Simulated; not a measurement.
# SnGeO4: the cell at several levels of theory, part 3 of 3

The system is SnGeO4, rutile host, a generated structure that needn't be the ground state.

Plane waves. The steps go on from the part before.

### 4 Relaxing with PBEsol

Start: the result of step 2.

Input file input.yaml:

```yaml
crystal:
  lattice:
    - [3.3210143557, -3.2631131532, 0.0]
    - [3.3210143557, 3.2631131532, 0.0]
    - [0.0, 0.0, 3.0823298864]
  atoms:
    - { symbol: Sn, position: [0.5, 0.5, 0.5] }
    - { symbol: Ge, position: [0.0, 0.0, 0.0] }
    - { symbol: O, position: [0.1828061572, 0.1828061572, 0.5] }
    - { symbol: O, position: [0.8171938428, 0.8171938428, 0.5] }
    - { symbol: O, position: [0.707252874, 0.292747126, 0.0] }
    - { symbol: O, position: [0.292747126, 0.707252874, 0.0] }
kpoints:
  mp_grid: { grid: [6, 6, 8] }
hamiltonian:
  xc: pbesol
scf:
  occupations: { method: fermi_dirac, width: 0.02 }
relax:
  f_tol: 0.005
  cell: {}
```

Command:

```bash
> dft run input.yaml --threads 4 --pin off --max-ram 6451MiB --backend cpu --events-out ev --progress --plain --runs-dir out
```

Output:

```text
Warning: RAYON_NUM_THREADS=4 ignored (pool sized by the plan → 4); use --threads N
[... 5 set-up lines as earlier in the session ...]
Functional definition: PBEsol
  exchange = pbesol_x
  correlation = pbesol_c
Crystal: 6 atoms, lattice volume = 66.805 Å³
Basis set: ecut = 420 eV, 1287 PW (Γ), exchange–correlation on 64×64×48 points (8 copies of the dense FFT grid, shifted against one another)
Bands: 32, of which v1, the nominal top of the filled ones, is band 26 counted from 1 (25 counted from 0)
[... 2 set-up lines as earlier in the session ...]
k-points: 65 of 288
[... 4 set-up lines as earlier in the session ...]
PAW frozen core: Sn, regenerated for the run's functional, and the local potential with it (the file was generated under x = pbe(κ = 0.804, μ = 0.2195149727645171), c = pbe(β = 0.06672455060314922))
PAW frozen core: Ge, regenerated for the run's functional, and the local potential with it (the file was generated under x = pbe(κ = 0.804, μ = 0.2195149727645171), c = pbe(β = 0.06672455060314922))
PAW frozen core: O, regenerated for the run's functional, and the local potential with it (the file was generated under x = pbe(κ = 0.804, μ = 0.2195149727645171), c = pbe(β = 0.06672455060314922))
[... 5 set-up lines as earlier in the session ...]
Functional: x = pbesol(κ = 0.804, μ = 0.12345679012345678), c = pbesol(β = 0.046)
SCF iter   1: F=—  HF=-12446.555189 eV  |F-HF|=—  |Δ(HF+E_count)|=         —  Δρ=1.64e-2  dr2=1.41e-1  ethr=1.77e-3  ⟨swp⟩=6.2  Hψ=9510  notcnv=0
preconditioner: auto → Resta (q_TF=auto, 2.617 Å⁻¹)  ε∞=3.6  [insulator: Δε(μ)=0.451 eV  Ē_g=20.375 eV  σ=0.020 eV  W_gap=1.00  n_scr=18 (ndim 8)  ℏωp=32.8 eV  f_vac=0.027  D(μ)=0.00/eV (n_scr^D=0)  ε∞_Penn≈3.6]
SCF iter   2: F=—  HF=-12446.513597 eV  |F-HF|=—  |Δ(HF+E_count)|=   4.16e-2  Δρ=2.41e-3  dr2=2.09e-3  ethr=2.72e-4  ⟨swp⟩=2.0  Hψ=3503  notcnv=0  defer=113
SCF iter   3: F=—  HF=-12446.513384 eV  |F-HF|=—  |Δ(HF+E_count)|=   2.13e-4  Δρ=1.17e-3  dr2=6.32e-4  ethr=4.01e-6  ⟨swp⟩=2.0  Hψ=3929  notcnv=0  defer=113
SCF iter   4: F=—  HF=-12446.513447 eV  |F-HF|=—  |Δ(HF+E_count)|=   6.28e-5  Δρ=4.71e-4  dr2=1.18e-4  ethr=1.22e-6  ⟨swp⟩=2.4  Hψ=3475  notcnv=0  defer=113
SCF iter   5: F=—  HF=-12446.513451 eV  |F-HF|=—  |Δ(HF+E_count)|=   3.43e-6  Δρ=1.79e-4  dr2=1.92e-5  ethr=2.28e-7  ⟨swp⟩=2.0  Hψ=3655  notcnv=0  defer=113
SCF iter   6: F=—  HF=-12446.513494 eV  |F-HF|=—  |Δ(HF+E_count)|=   4.38e-5  Δρ=6.32e-5  dr2=2.28e-6  ethr=3.69e-8  ⟨swp⟩=2.0  Hψ=2644  notcnv=0  defer=113
SCF iter   7: F=—  HF=-12446.513495 eV  |F-HF|=—  |Δ(HF+E_count)|=   9.51e-7  Δρ=1.90e-5  dr2=2.04e-7  ethr=4.39e-9  ⟨swp⟩=2.0  Hψ=3643  notcnv=0  defer=113
SCF iter   8: F=-12446.513496 eV  HF=-12446.513496 eV  |F-HF|=4.66e-9  |Δ(HF+E_count)|=   1.97e-7  Δρ=3.30e-6  dr2=6.89e-9  ethr=1.92e-10  ⟨swp⟩=4.7  Hψ=6958  notcnv=0
SCF 1 converged in 8 iterations: F = -12446.513496 eV  dr2 = 6.89e-9
relax step   1: F+E_penalty+E_count = -12446.51349558 eV  Δ(F+E_penalty+E_count) = +0.000e0 eV  max|allowed force component| = 7.912e-2 eV/Å  Δτ_max = 0.0000 Å  P = -6.425 GPa  Ω = 66.805 Å³  (8 SCF iters, dr2 threshold 1.00e-7 eV, accepted)
Crystal: 6 atoms, lattice volume = 65.189 Å³
Basis set: ecut = 420 eV, 1255 PW (Γ), exchange–correlation on 64×64×48 points (8 copies of the dense FFT grid, shifted against one another)
[... 2 set-up lines as earlier in the session ...]
iter 1 solved again at ethr=2.16e-5 eV; its pass at ethr=3.10e-3 eV (dr2=1.12e-2 eV) is discarded
SCF iter   1: F=—  HF=-12446.564016 eV  |F-HF|=—  |Δ(HF+E_count)|=         —  Δρ=4.66e-3  dr2=1.11e-2  ethr=2.16e-5  ⟨swp⟩=2.3  Hψ=10153  notcnv=0
preconditioner: auto → Resta (q_TF=auto, 2.627 Å⁻¹)  ε∞=3.6  [insulator: Δε(μ)=0.893 eV  Ē_g=20.668 eV  σ=0.020 eV  W_gap=1.00  n_scr=18 (ndim 8)  ℏωp=33.2 eV  f_vac=0.013  D(μ)=0.00/eV (n_scr^D=0)  ε∞_Penn≈3.6]
SCF iter   2: F=—  HF=-12446.560864 eV  |F-HF|=—  |Δ(HF+E_count)|=   3.15e-3  Δρ=1.37e-3  dr2=9.52e-4  ethr=2.13e-5  ⟨swp⟩=2.0  Hψ=3223  notcnv=0
SCF iter   3: F=—  HF=-12446.560723 eV  |F-HF|=—  |Δ(HF+E_count)|=   1.41e-4  Δρ=6.41e-4  dr2=2.56e-4  ethr=1.83e-6  ⟨swp⟩=2.2  Hψ=2511  notcnv=0
SCF iter   4: F=—  HF=-12446.560732 eV  |F-HF|=—  |Δ(HF+E_count)|=   9.87e-6  Δρ=1.76e-4  dr2=2.13e-5  ethr=4.92e-7  ⟨swp⟩=2.9  Hψ=3936  notcnv=0
SCF iter   5: F=—  HF=-12446.560731 eV  |F-HF|=—  |Δ(HF+E_count)|=   1.13e-6  Δρ=8.52e-5  dr2=3.73e-6  ethr=4.10e-8  ⟨swp⟩=2.0  Hψ=3770  notcnv=0
SCF iter   6: F=—  HF=-12446.560732 eV  |F-HF|=—  |Δ(HF+E_count)|=   6.53e-7  Δρ=3.86e-5  dr2=7.80e-7  ethr=7.18e-9  ⟨swp⟩=2.0  Hψ=2798  notcnv=0
SCF iter   7: F=-12446.560732 eV  HF=-12446.560732 eV  |F-HF|=1.10e-8  |Δ(HF+E_count)|=   1.77e-7  Δρ=1.03e-5  dr2=6.39e-8  ethr=1.15e-9  ⟨swp⟩=4.3  Hψ=6531  notcnv=0
SCF 2 converged in 7 iterations: F = -12446.560732 eV  dr2 = 6.39e-8
relax step   2: F+E_penalty+E_count = -12446.56073212 eV  Δ(F+E_penalty+E_count) = -4.724e-2 eV  max|allowed force component| = 2.013e-1 eV/Å  Δτ_max = 0.0039 Å  P = -1.380 GPa  Ω = 65.189 Å³  energy of the carried Pulay correction = +9.066e-3 eV  (7 SCF iters, dr2 threshold 6.00e-7 eV, accepted)
Crystal: 6 atoms, lattice volume = 64.733 Å³
Basis set: ecut = 420 eV, 1247 PW (Γ), exchange–correlation on 64×64×48 points (8 copies of the dense FFT grid, shifted against one another)
iter 1 solved again at ethr=2.69e-6 eV; its pass at ethr=3.10e-3 eV (dr2=1.40e-3 eV) is discarded
SCF iter   1: F=—  HF=-12446.567301 eV  |F-HF|=—  |Δ(HF+E_count)|=         —  Δρ=1.75e-3  dr2=1.29e-3  ethr=2.69e-6  ⟨swp⟩=2.0  Hψ=9713  notcnv=0
preconditioner: auto → Resta (q_TF=auto, 2.630 Å⁻¹)  ε∞=3.6  [insulator: Δε(μ)=0.956 eV  Ē_g=20.719 eV  σ=0.020 eV  W_gap=1.00  n_scr=18 (ndim 8)  ℏωp=33.3 eV  f_vac=0.016  D(μ)=0.00/eV (n_scr^D=0)  ε∞_Penn≈3.6]
SCF iter   2: F=—  HF=-12446.566974 eV  |F-HF|=—  |Δ(HF+E_count)|=   3.26e-4  Δρ=6.18e-4  dr2=1.16e-4  ethr=2.48e-6  ⟨swp⟩=2.0  Hψ=3021  notcnv=0
SCF iter   3: F=—  HF=-12446.566997 eV  |F-HF|=—  |Δ(HF+E_count)|=   2.26e-5  Δρ=2.72e-4  dr2=2.66e-5  ethr=2.24e-7  ⟨swp⟩=2.1  Hψ=3710  notcnv=0
SCF iter   4: F=—  HF=-12446.566997 eV  |F-HF|=—  |Δ(HF+E_count)|=   6.51e-7  Δρ=1.06e-4  dr2=6.20e-6  ethr=5.11e-8  ⟨swp⟩=2.0  Hψ=3770  notcnv=0
SCF iter   5: F=-12446.566996 eV  HF=-12446.566996 eV  |F-HF|=4.38e-8  |Δ(HF+E_count)|=   1.25e-6  Δρ=2.99e-5  dr2=5.24e-7  ethr=1.15e-9  ⟨swp⟩=3.4  Hψ=8568  notcnv=0
SCF 3 converged in 5 iterations: F = -12446.566996 eV  dr2 = 5.24e-7
relax step   3: F+E_penalty+E_count = -12446.56699621 eV  Δ(F+E_penalty+E_count) = -6.264e-3 eV  max|allowed force component| = 1.681e-2 eV/Å  Δτ_max = 0.0075 Å  P = +0.087 GPa  Ω = 64.733 Å³  energy of the carried Pulay correction = +1.166e-2 eV  (5 SCF iters, dr2 threshold 6.00e-7 eV, accepted)
Crystal: 6 atoms, lattice volume = 64.740 Å³
iter 1 solved again at ethr=1.19e-8 eV; its pass at ethr=3.10e-3 eV (dr2=6.18e-6 eV) is discarded
SCF iter   1: F=—  HF=-12446.567027 eV  |F-HF|=—  |Δ(HF+E_count)|=         —  Δρ=1.53e-4  dr2=7.03e-6  ethr=1.19e-8  ⟨swp⟩=3.0  Hψ=10592  notcnv=0
preconditioner: auto → Resta (q_TF=auto, 2.630 Å⁻¹)  ε∞=3.6  [insulator: Δε(μ)=0.945 eV  Ē_g=20.707 eV  σ=0.020 eV  W_gap=1.00  n_scr=18 (ndim 8)  ℏωp=33.3 eV  f_vac=0.016  D(μ)=0.00/eV (n_scr^D=0)  ε∞_Penn≈3.6]
SCF iter   2: F=—  HF=-12446.567054 eV  |F-HF|=—  |Δ(HF+E_count)|=   2.70e-5  Δρ=7.61e-5  dr2=1.98e-6  ethr=1.19e-8  ⟨swp⟩=2.5  Hψ=2897  notcnv=0
SCF iter   3: F=—  HF=-12446.567054 eV  |F-HF|=—  |Δ(HF+E_count)|=   1.11e-7  Δρ=3.09e-5  dr2=3.98e-7  ethr=3.81e-9  ⟨swp⟩=2.7  Hψ=3463  notcnv=0
SCF iter   4: F=-12446.567054 eV  HF=-12446.567054 eV  |F-HF|=1.01e-8  |Δ(HF+E_count)|=   6.15e-8  Δρ=7.15e-6  dr2=2.85e-8  ethr=6.17e-10  ⟨swp⟩=4.4  Hψ=6627  notcnv=0
SCF 4 converged in 4 iterations: F = -12446.567054 eV  dr2 = 2.85e-8
relax step   4: F+E_penalty+E_count = -12446.56705402 eV  Δ(F+E_penalty+E_count) = -5.781e-5 eV  max|allowed force component| = 1.721e-2 eV/Å  Δτ_max = 0.0003 Å  P = +0.032 GPa  Ω = 64.740 Å³  energy of the carried Pulay correction = +1.162e-2 eV  (4 SCF iters, dr2 threshold 3.21e-7 eV, accepted)
Crystal: 6 atoms, lattice volume = 64.742 Å³
iter 1 solved again at ethr=4.12e-8 eV; its pass at ethr=3.10e-3 eV (dr2=2.14e-5 eV) is discarded
SCF iter   1: F=—  HF=-12446.567021 eV  |F-HF|=—  |Δ(HF+E_count)|=         —  Δρ=2.91e-4  dr2=2.25e-5  ethr=4.12e-8  ⟨swp⟩=2.1  Hψ=8768  notcnv=0
preconditioner: auto → Resta (q_TF=auto, 2.630 Å⁻¹)  ε∞=3.6  [insulator: Δε(μ)=0.941 eV  Ē_g=20.705 eV  σ=0.020 eV  W_gap=1.00  n_scr=18 (ndim 8)  ℏωp=33.3 eV  f_vac=0.016  D(μ)=0.00/eV (n_scr^D=0)  ε∞_Penn≈3.6]
SCF iter   2: F=—  HF=-12446.567039 eV  |F-HF|=—  |Δ(HF+E_count)|=   1.81e-5  Δρ=1.53e-4  dr2=6.74e-6  ethr=4.12e-8  ⟨swp⟩=1.0  Hψ=2080  notcnv=0
SCF iter   3: F=—  HF=-12446.567037 eV  |F-HF|=—  |Δ(HF+E_count)|=   1.64e-6  Δρ=4.21e-5  dr2=8.69e-7  ethr=1.30e-8  ⟨swp⟩=2.0  Hψ=2864  notcnv=0
SCF iter   4: F=—  HF=-12446.567037 eV  |F-HF|=—  |Δ(HF+E_count)|=   1.95e-7  Δρ=9.71e-6  dr2=3.67e-8  ethr=1.67e-9  ⟨swp⟩=2.0  Hψ=2898  notcnv=0
SCF iter   5: F=-12446.567037 eV  HF=-12446.567037 eV  |F-HF|=3.37e-9  |Δ(HF+E_count)|=  9.82e-11  Δρ=4.13e-6  dr2=7.69e-9  ethr=5.73e-11  ⟨swp⟩=4.1  Hψ=6599  notcnv=0
SCF 5 converged in 5 iterations: F = -12446.567037 eV  dr2 = 7.69e-9
relax step   5: F+E_penalty+E_count = -12446.56703692 eV  Δ(F+E_penalty+E_count) = +1.710e-5 eV  max|allowed force component| = 2.863e-2 eV/Å  Δτ_max = 0.0018 Å  P = -0.031 GPa  Ω = 64.742 Å³  energy of the carried Pulay correction = +1.161e-2 eV  (5 SCF iters, dr2 threshold 2.98e-8 eV, rejected (line search))
iter 1 solved again at ethr=1.32e-8 eV; its pass at ethr=3.10e-3 eV (dr2=6.86e-6 eV) is discarded
SCF iter   1: F=—  HF=-12446.567059 eV  |F-HF|=—  |Δ(HF+E_count)|=         —  Δρ=1.73e-4  dr2=7.21e-6  ethr=1.32e-8  ⟨swp⟩=2.2  Hψ=8961  notcnv=0
preconditioner: auto → Resta (q_TF=auto, 2.630 Å⁻¹)  ε∞=3.6  [insulator: Δε(μ)=0.943 eV  Ē_g=20.706 eV  σ=0.020 eV  W_gap=1.00  n_scr=18 (ndim 8)  ℏωp=33.3 eV  f_vac=0.016  D(μ)=0.00/eV (n_scr^D=0)  ε∞_Penn≈3.6]
SCF iter   2: F=—  HF=-12446.567082 eV  |F-HF|=—  |Δ(HF+E_count)|=   2.28e-5  Δρ=9.00e-5  dr2=2.11e-6  ethr=1.32e-8  ⟨swp⟩=1.1  Hψ=2084  notcnv=0
SCF iter   3: F=—  HF=-12446.567082 eV  |F-HF|=—  |Δ(HF+E_count)|=   4.14e-7  Δρ=2.66e-5  dr2=3.60e-7  ethr=4.06e-9  ⟨swp⟩=2.0  Hψ=2864  notcnv=0
SCF iter   4: F=—  HF=-12446.567082 eV  |F-HF|=—  |Δ(HF+E_count)|=   8.03e-8  Δρ=5.85e-6  dr2=1.21e-8  ethr=6.92e-10  ⟨swp⟩=2.0  Hψ=2852  notcnv=0
SCF iter   5: F=—  HF=-12446.567082 eV  |F-HF|=—  |Δ(HF+E_count)|=  3.33e-10  Δρ=2.21e-6  dr2=2.08e-9  ethr=2.32e-11  ⟨swp⟩=2.0  Hψ=3000  notcnv=0
SCF iter   6: F=—  HF=-12446.567082 eV  |F-HF|=—  |Δ(HF+E_count)|=  7.28e-11  Δρ=4.69e-7  dr2=1.29e-10  ethr=4.00e-12  ⟨swp⟩=2.0  Hψ=2881  notcnv=0
SCF iter   7: F=-12446.567082 eV  HF=-12446.567082 eV  |F-HF|=9.09e-12  |Δ(HF+E_count)|=  6.55e-11  Δρ=1.56e-7  dr2=1.38e-11  ethr=1.00e-12  ⟨swp⟩=4.3  Hψ=6754  notcnv=0
SCF 6 converged in 7 iterations: F = -12446.567082 eV  dr2 = 1.38e-11
relax step   6: F+E_penalty+E_count = -12446.56708184 eV  Δ(F+E_penalty+E_count) = -2.782e-5 eV  max|allowed force component| = 1.899e-3 eV/Å  Δτ_max = 0.0006 Å  P = -0.000 GPa  Ω = 64.740 Å³  energy of the carried Pulay correction = +1.162e-2 eV  (7 SCF iters, accepted)
[... 1 set-up line as earlier in the session ...]
iter 1 solved again at ethr=3.20e-8 eV; its pass at ethr=3.10e-3 eV (dr2=1.66e-5 eV) is discarded
SCF iter   1: F=—  HF=-12446.557067 eV  |F-HF|=—  |Δ(HF+E_count)|=         —  Δρ=2.79e-4  dr2=7.06e-6  ethr=3.20e-8  ⟨swp⟩=3.0  Hψ=14799  notcnv=0
SCF iter   2: F=—  HF=-12446.557098 eV  |F-HF|=—  |Δ(HF+E_count)|=   3.14e-5  Δρ=1.35e-4  dr2=1.91e-6  ethr=1.36e-8  ⟨swp⟩=2.0  Hψ=3003  notcnv=0
SCF iter   3: F=—  HF=-12446.557101 eV  |F-HF|=—  |Δ(HF+E_count)|=   2.63e-6  Δρ=4.12e-5  dr2=1.50e-7  ethr=3.68e-9  ⟨swp⟩=2.5  Hψ=2930  notcnv=0
SCF iter   4: F=—  HF=-12446.557101 eV  |F-HF|=—  |Δ(HF+E_count)|=   1.91e-7  Δρ=2.92e-6  dr2=2.83e-9  ethr=2.88e-10  ⟨swp⟩=2.0  Hψ=3770  notcnv=0
SCF iter   5: F=—  HF=-12446.557101 eV  |F-HF|=—  |Δ(HF+E_count)|=  1.80e-10  Δρ=1.30e-6  dr2=5.99e-10  ethr=5.44e-12  ⟨swp⟩=2.0  Hψ=3770  notcnv=0
SCF iter   6: F=—  HF=-12446.557101 eV  |F-HF|=—  |Δ(HF+E_count)|=  1.07e-10  Δρ=4.45e-7  dr2=6.68e-11  ethr=1.15e-12  ⟨swp⟩=2.0  Hψ=3698  notcnv=0
SCF iter   7: F=-12446.557101 eV  HF=-12446.557101 eV  |F-HF|=3.64e-12  |Δ(HF+E_count)|=  1.46e-11  Δρ=1.20e-7  dr2=6.17e-12  ethr=1.00e-12  ⟨swp⟩=4.0  Hψ=6519  notcnv=0
SCF 7 converged in 7 iterations: F = -12446.557101 eV  dr2 = 6.17e-12
relax step   7: F+E_penalty+E_count = -12446.55710127 eV  Δ(F+E_penalty+E_count) = +9.981e-3 eV  max|allowed force component| = 1.983e-3 eV/Å  Δτ_max = 0.0000 Å  P = -0.254 GPa  Ω = 64.740 Å³  stress off target by 2.73e-1 GPa  SCF on the basis re-selected at this cell (its energy is not comparable with the rows above)  (7 SCF iters)
basis re-selected at this cell: Δ(F+E_penalty+E_count) = +9.981e-3 eV, ΔP = -0.254 GPa vs the last step (what re-selecting the basis moved, of the pressure what is left beyond the Pulay correction that the steps carried, after the strain that the cell walked since its last selection, with what the two solves' SCF thresholds leave and, on support functions, any second-order correction that the steps lacked; it is no measure of the basis error at this ecutwfc). This SCF's stress stands 2.73e-1 GPa from its target on what of the cell is left free (relax.cell.stress_tol is 5.00e-2 GPa) and its largest allowed force component is 1.98e-3 eV/Å (relax.f_tol is 5.00e-3 eV/Å): not within both, so this SCF does not close the relaxation
Crystal: 6 atoms, lattice volume = 64.662 Å³
iter 1 solved again at ethr=5.58e-8 eV; its pass at ethr=3.10e-3 eV (dr2=2.90e-5 eV) is discarded
SCF iter   1: F=—  HF=-12446.557601 eV  |F-HF|=—  |Δ(HF+E_count)|=         —  Δρ=2.34e-4  dr2=2.69e-5  ethr=5.58e-8  ⟨swp⟩=2.0  Hψ=9406  notcnv=0
preconditioner: auto → Resta (q_TF=auto, 2.631 Å⁻¹)  ε∞=3.6  [insulator: Δε(μ)=0.956 eV  Ē_g=20.717 eV  σ=0.020 eV  W_gap=1.00  n_scr=18 (ndim 8)  ℏωp=33.3 eV  f_vac=0.014  D(μ)=0.00/eV (n_scr^D=0)  ε∞_Penn≈3.6]
SCF iter   2: F=—  HF=-12446.557619 eV  |F-HF|=—  |Δ(HF+E_count)|=   1.74e-5  Δρ=7.23e-5  dr2=2.38e-6  ethr=5.17e-8  ⟨swp⟩=2.0  Hψ=2834  notcnv=0
SCF iter   3: F=—  HF=-12446.557619 eV  |F-HF|=—  |Δ(HF+E_count)|=   2.11e-7  Δρ=3.40e-5  dr2=6.09e-7  ethr=4.57e-9  ⟨swp⟩=2.2  Hψ=2512  notcnv=0
SCF iter   4: F=-12446.557618 eV  HF=-12446.557619 eV  |F-HF|=2.14e-8  |Δ(HF+E_count)|=   2.07e-8  Δρ=6.58e-6  dr2=3.16e-8  ethr=3.59e-10  ⟨swp⟩=4.1  Hψ=6750  notcnv=0
SCF 8 converged in 4 iterations: F = -12446.557618 eV  dr2 = 3.16e-8
relax step   8: F+E_penalty+E_count = -12446.55761848 eV  Δ(F+E_penalty+E_count) = -5.172e-4 eV  max|allowed force component| = 1.519e-4 eV/Å  Δτ_max = 0.0003 Å  P = -0.005 GPa  Ω = 64.662 Å³  energy of the carried Pulay correction = +4.516e-4 eV  (4 SCF iters, dr2 threshold 1.86e-7 eV, accepted)
iter 1 solved again at ethr=2.04e-8 eV; its pass at ethr=3.10e-3 eV (dr2=1.06e-5 eV) is discarded
SCF iter   1: F=—  HF=-12446.557204 eV  |F-HF|=—  |Δ(HF+E_count)|=         —  Δρ=1.35e-5  dr2=4.50e-8  ethr=2.04e-8  ⟨swp⟩=3.1  Hψ=15473  notcnv=0
preconditioner: auto → Resta (q_TF=auto, 2.631 Å⁻¹)  ε∞=3.6  [insulator: Δε(μ)=0.955 eV  Ē_g=20.716 eV  σ=0.020 eV  W_gap=1.00  n_scr=18 (ndim 8)  ℏωp=33.3 eV  f_vac=0.015  D(μ)=0.00/eV (n_scr^D=0)  ε∞_Penn≈3.6]
SCF iter   2: F=—  HF=-12446.557228 eV  |F-HF|=—  |Δ(HF+E_count)|=   2.39e-5  Δρ=6.44e-6  dr2=1.49e-8  ethr=8.66e-11  ⟨swp⟩=2.1  Hψ=3783  notcnv=0
SCF iter   3: F=—  HF=-12446.557228 eV  |F-HF|=—  |Δ(HF+E_count)|=   6.87e-9  Δρ=3.23e-6  dr2=4.39e-9  ethr=2.87e-11  ⟨swp⟩=2.2  Hψ=2654  notcnv=0
SCF iter   4: F=—  HF=-12446.557228 eV  |F-HF|=—  |Δ(HF+E_count)|=   3.21e-9  Δρ=1.36e-6  dr2=1.04e-9  ethr=8.45e-12  ⟨swp⟩=2.0  Hψ=2841  notcnv=0
SCF iter   5: F=—  HF=-12446.557228 eV  |F-HF|=—  |Δ(HF+E_count)|=  1.09e-10  Δρ=4.64e-7  dr2=9.16e-11  ethr=2.01e-12  ⟨swp⟩=2.2  Hψ=3003  notcnv=0
SCF iter   6: F=-12446.557228 eV  HF=-12446.557228 eV  |F-HF|=1.82e-12  |Δ(HF+E_count)|=  3.27e-11  Δρ=1.15e-7  dr2=6.06e-12  ethr=1.00e-12  ⟨swp⟩=4.1  Hψ=6518  notcnv=0
SCF 9 converged in 6 iterations: F = -12446.557228 eV  dr2 = 6.06e-12
relax step   9: F+E_penalty+E_count = -12446.55722843 eV  Δ(F+E_penalty+E_count) = +3.901e-4 eV  max|allowed force component| = 1.534e-4 eV/Å  Δτ_max = 0.0000 Å  P = -0.009 GPa  Ω = 64.662 Å³  stress off target by 1.94e-2 GPa  SCF on the basis re-selected at this cell (its energy is not comparable with the rows above)  (6 SCF iters)
basis re-selected at this cell: Δ(F+E_penalty+E_count) = +3.901e-4 eV, ΔP = -0.005 GPa vs the last step (what re-selecting the basis moved, of the pressure what is left beyond the Pulay correction that the steps carried, after the strain that the cell walked since its last selection, with what the two solves' SCF thresholds leave and, on support functions, any second-order correction that the steps lacked; it is no measure of the basis error at this ecutwfc). This SCF's stress stands 1.94e-2 GPa from its target on what of the cell is left free (relax.cell.stress_tol is 5.00e-2 GPa) and its largest allowed force component is 1.53e-4 eV/Å (relax.f_tol is 5.00e-3 eV/Å): within both
SCF converged after 6 iterations
Free energy (F): -12446.557228 eV
Harris-Foulkes:  -12446.557228 eV  (|F-HF|=1.82e-12)
Internal energy: -12446.557228 eV  (E = F + TS)
E sigma→0 (E₀):  -12446.557228 eV
Fermi energy:    10.074111 eV
--- Per-component energies (eV) ---
  E_band       = -170.139095
  E_kinetic    = 1004.116067
  E_local      = -4243.918500  (includes V_loc(G=0)·N_el)
  E_nonlocal   = 593.505711
  E_hartree    = 1924.967520
  E_xc         = -741.605884
  E_vxc        = -531.881631  (∫ρ·V_xc dr)
  E_paw        = -6673.569918  (= ΣΔE_a)
  E_vpaw       = -841.905934  (= ΣTr[D̂ρ^β])
  E_aug_tail   = 0.010150  (compensation charges beyond the density's cutoff)
  E_ewald      = -4311.406302
  E_core_change = 1.343928  (= ΣΔE_core)
  E_smearing   = -0.000000  (= −TS)
  E_closure    = 0.000000  (closes the sum)
  Σ components = -12446.557228   (vs F -12446.557228, Δ=0.00e0)
--- Forces (eV/Å), atoms counted from 1 ---
  atom   1  Sn     0.00000000     0.00000000     0.00000000
  atom   2  Ge    -0.00000000     0.00000000     0.00000000
  atom   3  O     -0.00015337     0.00000000     0.00000000
  atom   4  O      0.00015337     0.00000000     0.00000000
  atom   5  O      0.00000000    -0.00002845     0.00000000
  atom   6  O      0.00000000     0.00002845     0.00000000
  max |Σ_I F_I| component: 0.00e0 eV/Å
--- Stress (GPa, compression-positive) ---
        0.000798       0.000000       0.000000
        0.000000      -0.019363       0.000000
        0.000000       0.000000      -0.009792
  P = ⅓ Tr σ = -0.0095 GPa (-0.095 kbar)
--- Relaxed structure (7 steps of the walk, 6 accepted, 2 SCFs on fresh bases) ---
  F+E_penalty+E_count = -12446.55722843 eV   max|allowed force component| = 1.534e-4 eV/Å   (the final SCF, on the basis selected at the relaxed cell)
  cell:  # Å, volume = 64.6616 Å³
    - [3.2798493943291884, -3.2254232619421925, 0.0]
    - [3.2798493943291884, 3.2254232619421925, 0.0]
    - [0.0, 0.0, 3.0561596257905768]
  atoms:
    - { symbol: Sn, position: [0.5000000000000001, 0.5000000000000001, 0.5000000000000001] }
    - { symbol: Ge, position: [-2.1957574480623932e-20, 1.9309619455165307e-22, 0.0] }
    - { symbol: O, position: [0.18308836241229454, 0.18308836241229454, 0.5000000000000001] }
    - { symbol: O, position: [0.8169116375877057, 0.8169116375877057, 0.5000000000000001] }
    - { symbol: O, position: [0.7079030248759832, 0.29209697512401706, 0.0] }
    - { symbol: O, position: [0.29209697512401706, 0.7079030248759832, 0.0] }
```

Run time: 17 s. Hardware: 4 threads of Arm Neoverse V2, shared host; peak memory 0.46 GiB.

The steps:

```tsv
step	energy change (meV/atom)	largest force (eV/Å)	pressure (GPa)	volume (Å³/atom)
1	0.0	0.0791	-6.43	11.134
2	-7.9	0.2013	-1.38	10.865
3	-8.9	0.0168	0.09	10.789
4	-8.9	0.0172	0.03	10.790
5*	-8.9	0.0286	-0.03	10.790
6	-8.9	0.0019	0.00	10.790
7	-7.3	0.0020	-0.25	10.790
8	-7.4	0.0002	0.00	10.777
9	-7.3	0.0002	-0.01	10.777
```

A star marks a trial step that the optimiser took back.

Steps 7, 9 solve the same cell on a plane-wave basis chosen anew, so the energy can jump there without a move.

The table lists every geometry solved, with passes on a fresh basis, whose energies don't compare exactly with the rows above.

```
                       before   after   change
                a (Å)   6.526   6.451  -1.16 %
                b (Å)   6.642   6.560  -1.24 %
                c (Å)   3.082   3.056  -0.85 %
     volume (Å³/atom)  11.134  10.777  -3.21 %
shortest distance (Å)   1.911   1.884  -1.37 %
          space group    Cmmm    Cmmm     same
```

### 5 All levels compared

What follows sums up all 3 parts.

```
 level  a (Å)  b (Å)  c (Å)  volume (Å³/atom)  space group  SCF geometries
   PBE  6.526  6.642  3.082            11.134         Cmmm              10
r2SCAN  6.428  6.544  3.043            10.668         Cmmm               8
PBEsol  6.451  6.560  3.056            10.777         Cmmm               9
```

In words: From the start to the first minimum the volume moved by -0.7 %. The volume runs from r2SCAN (least) to PBE (most), a spread of 4.4 %, or 1.4 % in length if all axes shared it alike.
